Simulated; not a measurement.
# ScAu2: a trial structure relaxed

Where does this trial cell of ScAu2 go when cell and atoms are let free?

Computed with an electronic-structure code (DFT PBE, scalar-relativistic, plane waves, PAW, unless a step's input says otherwise).

## 1. The starting structure

The structure is tetragonal, space group P-4m2 (No. 115). The conventional cell has a = 3.463 Å, b = 3.463 Å, c = 5.134 Å, α = 90.00°, β = 90.00°, γ = 90.00°. Sc (site symmetry -4m2) has 4 Au at 2.24 Å as nearest neighbours. Around Au (site symmetry 2mm) lie 2 Sc at 2.24 Å.

Structure file:

```xyz
3
Lattice="3.4625 0.0000 0.0000 0.0000 3.4625 0.0000 0.0000 0.0000 5.1342" Properties=species:S:1:pos:R:3 pbc="T T T"
Sc    0.0000    0.0000    2.5671
Au    1.7313    0.0000    3.9932
Au    0.0000    1.7313    1.1410
```

Recipe of the guess: species swapped into a database cell of AgI2 (P-4m2, No. 115), with Sc on the Ag sites and Au on the I sites. Its size is a rough estimate.

## 2. Probe: one point on a coarse mesh

input.yaml reads:

```yaml
crystal:
  lattice:
    - [3.46253607, 0.0, 0.0]
    - [0.0, 3.46253607, 0.0]
    - [0.0, 0.0, 5.13417069]
  atoms:
    - { symbol: Sc, position: [0.0, 0.0, 0.5] }
    - { symbol: Au, position: [0.5, 0.0, 0.777762] }
    - { symbol: Au, position: [0.0, 0.5, 0.222238] }
basis:
  ecutwfc: 420
kpoints:
  mp_grid: { grid: [6, 6, 4] }
hamiltonian:
  xc: pbe
scf:
  occupations: { method: gaussian, width: 0.1 }
  lower_state_search: "off"
output:
  forces: true
  stress: true
  eigenvalues: true
```

Launch:

```bash
dft run input.yaml --threads 1 --pin off --max-ram 2048MiB --backend cpu --events-out ev --progress --plain --runs-dir out
```

Further runs follow: a loose first relaxation; another rough relaxation; spin check on a coarse mesh; final relaxation.

Before running it: what results should come out? Wanted: conventional cell; volume; energy over the elements; gap on the mesh.

As calculated:

```
                              quantity                                                                      value
symmetry at the end (tolerance 0.05 Å)                                               space group P4/mmm (No. 123)
                     conventional cell  a = 4.261 Å, b = 4.261 Å, c = 3.735 Å, α = 90.00°, β = 90.00°, γ = 90.00°
                                volume                                                              22.61 Å³/atom
              energy over the elements                                                              -0.38 eV/atom
                       gap on the mesh                                                               none (metal)
```

**Reading.** The symmetry goes from space group P-4m2 (No. 115) to space group P4/mmm (No. 123), and the volume per atom grows by 10.2 % from the first guess. It lies below the elements, which doesn't yet make it stable: competing phases were not computed in this session. No finished test with a distortion of lower symmetry is shown, so the end may be a saddle point. The runs treat Au without spin-orbit coupling. Other magnetic orders were not searched.

Wall time of the runs with 3 atoms in the input, where recorded: PBE single point (2 runs), 4.6 to 6.8 s each; PBE cell relaxation (3 runs), 7.5 to 86 s each. They ran on one thread of Intel Xeon Platinum 8488C (Sapphire Rapids). Each time covers all that its run computed. The hosts were shared, so the times are rough. The program was a development build.
